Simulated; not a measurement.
# HfSi: a trial structure relaxed, part 2 of 2

Aim: relax HfSi from this start, caesium chloride type (Pm-3m, No. 221), and see where it ends.

DFT r2SCAN, scalar-relativistic, plane waves, PAW.

### 4 Variant: hubbard.sites [{species: Hf, l: d, u_eff: 3.0}], hubbard.double_counting fll, occupations.method methfessel_paxton, occupations.width 0.01

Contents of input.yaml:

```yaml
crystal:
  lattice:
    - [3.2718867077, 0.0, 0.0]
    - [0.0, 3.2718867077, 0.0]
    - [0.0, 0.0, 3.2718867077]
  atoms:
    - { symbol: Hf, position: [0.0, 0.0, 0.0] }
    - { symbol: Si, position: [0.5, 0.5, 0.5] }
basis:
  ecutwfc: 500
kpoints:
  mp_grid: { grid: [18, 18, 18] }
hamiltonian:
  xc: r2scan
  hubbard: { sites: [{ species: Hf, l: d, u_eff: 3.0 }], double_counting: fll }
scf:
  occupations: { method: methfessel_paxton, width: 0.01 }
output:
  forces: true
  eigenvalues: true
  stress: true
```

Run with:

```console
> dft run input.yaml --threads 1 --pin off --max-ram 3072MiB --backend cpu --events-out ev --progress --plain --runs-dir out
```

What it wrote, cut to the lines that bear on the results:

```text
Warning: RAYON_NUM_THREADS=1 ignored (pool sized by the plan → 1); use --threads N
Hf: projections on atomic orbitals take those of the free atom [Kr 4d10] 4f14 5s2 5p6 5d2 6s2, of charge +0.00 (hamiltonian.pseudopotentials.projection_atoms); the dataset's partial waves leave at most 4.9e-5 of an orbital's norm unspanned inside its sphere
Si: projections on atomic orbitals take those of the free atom [Ne] 3s2 3p2, of charge +0.00 (hamiltonian.pseudopotentials.projection_atoms); the dataset's partial waves leave at most 6.1e-8 of an orbital's norm unspanned inside its sphere
[...]
Pseudopotentials: kind: paw
Pseudopotential: Hf, paw, valence charge 26, recommended cutoff 500 eV (meta_gga), Hf.paw
Pseudopotential: Si, paw, valence charge 4, recommended cutoff 500 eV (meta_gga), Si.paw
Functional definition: r2SCAN
[...]
Crystal: 2 atoms, lattice volume = 35.026 Å³
[...]
Stability not checked: this state was not tested for a lower state beside it, because cold or Methfessel-Paxton smearing, or corrected tetrahedra, fill the levels in a way that the test cannot read (fill_not_monotonic; see scf.lower_state_search)
Free energy (F): -16369.307109 eV
[...]
E sigma→0 (E₀):  -16369.307103 eV
Entropy (-TS):   -0.000022 eV (-0.011 meV/atom)
Fermi energy:    17.329029 eV
[...]
--- Forces (eV/Å), atoms counted from 1 ---
  atom   1  Hf     0.00000000     0.00000000     0.00000000
  atom   2  Si    -0.00000000     0.00000000    -0.00000000
[...]
--- Stress (GPa, compression-positive) ---
        4.142734      -0.000000       0.000000
        0.000000       4.142734       0.000000
        0.000000       0.000000       4.142734
  P = ⅓ Tr σ = 4.1427 GPa (41.427 kbar)
--- Band table (eV; the first three rows and the last of 220) ---
  k-point 0: bands = ["-46.7907", "-14.6705", "-14.6705", "-14.6705", "4.7740", "4.7740", "4.7740", "4.7782", "4.7962", "4.7962", "4.7962", "5.2247", "15.2477", "15.2477", "19.1161", "19.1161", "19.1161", "21.6498", "21.6498"]
[...]
Occupation matrices written to <dir>
```

Wall time 12 s (1 thread of Intel Xeon 6975P-C (Granite Rapids), shared host); peak memory 0.67 GiB.

```tsv
run	ending	energy change	pressure (GPa)	gap (eV)	force (eV/Å)	cycles	time
step 3	converged	0	0.0	0.00	0.00	-	41 s
variant	converged	+1.61 eV/atom (σ→0) (U changed: no physical gain or loss)	4.1	0.00	0.00	10	12 s
```

Changing the Hubbard U and smearing moves the energy by +1.61 eV/atom (σ→0 values), and the pressure goes from 0.0 to 4.1 GPa. The U term adds an energy of its own, so the shift says nothing about which run is better.

### 5 Results

This closing draws on all 2 parts. Changes of volume or cell count from the first structure of part 1.

Formation energies count from the elements, computed with the same settings in runs not shown here.

| quantity | value |
| --- | --- |
| cell | a = 3.272 Å, b = 3.272 Å, c = 3.272 Å, α = 90.00°, β = 90.00°, γ = 90.00° |
| space group | Pm-3m (No. 221) |
| volume | 17.51 Å³/atom |
| gap on the mesh | none (metal) |
| formation energy from the elements | -0.197 eV/atom |

The space group stayed Pm-3m, and from the first guess the volume went from 17.21 to 17.51 Å³/atom. With -0.20 eV/atom it lies under the elements, which doesn't yet make it stable against other compounds of them. Spin-orbit coupling is left out for Hf.
